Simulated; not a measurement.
# MnF2 (P4_2/mnm): relaxation of cell and ions

Program: the Python package of the program. Level of theory: DFT PBEsol+U, plane waves, PAW. These are calculated values, not measurements.

## Step 1: The structure

It takes space group P4_2/mnm (No. 136, tetragonal). Conventional cell: a = 4.874 Å, b = 4.874 Å, c = 3.311 Å, α = 90.00°, β = 90.00°, γ = 90.00°. Around Mn (site symmetry mmm) lie 6 F at 2.10 to 2.13 Å. F (site symmetry m2m) has 3 Mn at 2.10 to 2.13 Å as nearest neighbours.

No structure file is read: the coordinates are typed or built in the script.

## Step 2: The code

vcrelax_mnf2.py

```python
'''Cell relaxation of MnF2.'''

import json
import warnings

import dft as az
from ase import Atoms
from ase.io import write
import numpy as np

def edges_and_angles(cell):
    cell = np.asarray(cell)
    a, b, c = np.linalg.norm(cell, axis=1)
    cosines = cell[1] @ cell[2] / (b * c), cell[0] @ cell[2] / (a * c), cell[0] @ cell[1] / (a * b)
    return (a, b, c, *np.degrees(np.arccos(cosines)))


def main() -> None:
    warnings.simplefilter('ignore', az.DeckWarning)

    vectors = np.array([
        [4.8738, 0.0, 0.0],
        [0.0, 4.8738, 0.0],
        [0.0, 0.0, 3.3107],
    ])
    system = (
        az.Lattice.of(vectors)
        .atom('Mn', (0.0, 0.0, 0.0))
        .atom('Mn', (0.5, 0.5, 0.5))
        .atom('F', (0.3053, 0.3053, 0.0))
        .atom('F', (0.1947, 0.8053, 0.5))
        .atom('F', (0.6947, 0.6947, 0.0))
        .atom('F', (0.8053, 0.1947, 0.5))
        .moments(Mn=4)
    )

    # a pressure is positive in compression
    base = (
        system.calculation()
        .kpoints(mesh=(5, 5, 7))
        .hubbard('Mn', 'd', u=5.4, j=0.9)
        .functional('pbesol')
        .occupations('fermi_dirac', width=0.15)  # smearing steadies the SCF of a metal
        .spin('collinear')
        .basis(470)  # a bare number is in eV
        .relax(force_tolerance=0.005, max_steps=40, pressure=200 * az.kbar, stress_tolerance=0.1)
    )
    out = base.run(events_out='stream.ndjson')
    with open('stream.ndjson') as stream:
        events = [json.loads(line) for line in stream]
    steps = [e['data'] for e in events if e['event'] == 'relax_step']
    report = out.report
    print('step   energy (eV)     max comp. (eV/A)   P (GPa)  SCF')
    for s in steps:
        print(f'{s["step"]:4d} {s["lagrangian_ev"]:15.5f} {s["allowed_force_max_ev_ang"]:12.4f} {s["pressure_gpa"]:10.3f} {s["n_scf"]:5d}')

    first, last = steps[0], steps[-1]
    symbols = [site.symbol for site in out.lattice.sites]
    print(f'energy gained {first["lagrangian_ev"] - last["lagrangian_ev"]:.4f} eV in {len(steps) - 1} steps')
    for label, vectors in (('before', first['cell_ang']), ('after', out.lattice.cell_ang)):
        print(label, 'a b c (A) {:.4f} {:.4f} {:.4f}  angles {:.2f} {:.2f} {:.2f}'.format(*edges_and_angles(vectors)), f' V = {abs(np.linalg.det(vectors)):.3f} A^3')
    print('final stress xx yy zz (GPa, compression positive):', np.round(np.diag(report['stress_gpa']), 3) + 0.0)

    relaxed = Atoms(symbols, positions=[site.position_ang for site in out.lattice.sites], cell=out.lattice.cell_ang, pbc=True)
    write('relaxed.vasp', relaxed, format='vasp')

    print('atom   start x y z (A)              end x y z (A)')
    for symbol, a, b in zip(symbols, first['positions_ang'], last['positions_ang']):
        print(f'{symbol:3s}', ' '.join(f'{v:8.4f}' for v in a), '  ', ' '.join(f'{v:8.4f}' for v in b))

    print('%-22s %14.5f eV' % ('F = E - TS', report['free_energy_ev']))
    print('%-22s %14.5f eV' % ('E', report['internal_energy_ev']))
    print('%-22s %14.5f eV' % ('Harris-Foulkes', report['harris_foulkes_ev']))
    print('%-22s %14.5f eV' % ('Fermi level', report['fermi_energy_ev']))


if __name__ == '__main__':
    main()
```

## Step 3: The input behind the calls

The package turns the script's settings into the engine's input:

```yaml
crystal:
  lattice:
    - [4.8738, 0.0, 0.0]
    - [0.0, 4.8738, 0.0]
    - [0.0, 0.0, 3.3107]
  atoms:
    - { symbol: Mn, position: [0.0, 0.0, 0.0] }
    - { symbol: Mn, position: [0.5, 0.5, 0.5] }
    - { symbol: F, position: [0.3053, 0.3053, 0.0] }
    - { symbol: F, position: [0.1947, 0.8053, 0.5] }
    - { symbol: F, position: [0.6947, 0.6947, 0.0] }
    - { symbol: F, position: [0.8053, 0.1947, 0.5] }
basis:
  ecutwfc: 470.0
kpoints:
  mp_grid:
    grid: [5, 5, 7]
hamiltonian:
  xc: pbesol
  hubbard:
    - { species: Mn, l: d, u: 5.4, j: 0.9 }
magnetization:
  spin_polarized: true
  per_species:
    Mn: 4.0
scf:
  occupations:
    method: fermi_dirac
    width: 0.15
relax:
  f_tol: 0.005
  max_steps: 40
  cell:
    p_target: 20.0
    stress_tol: 0.1
```

## Step 4: Running it

The run is started by

```bash
python vcrelax_mnf2.py
```

**Question.** How long does this script take on 1 thread of Intel Xeon 6975P-C (Granite Rapids), shared host, and how much memory does it need?

About 39 s, with a peak of 0.64 GiB.
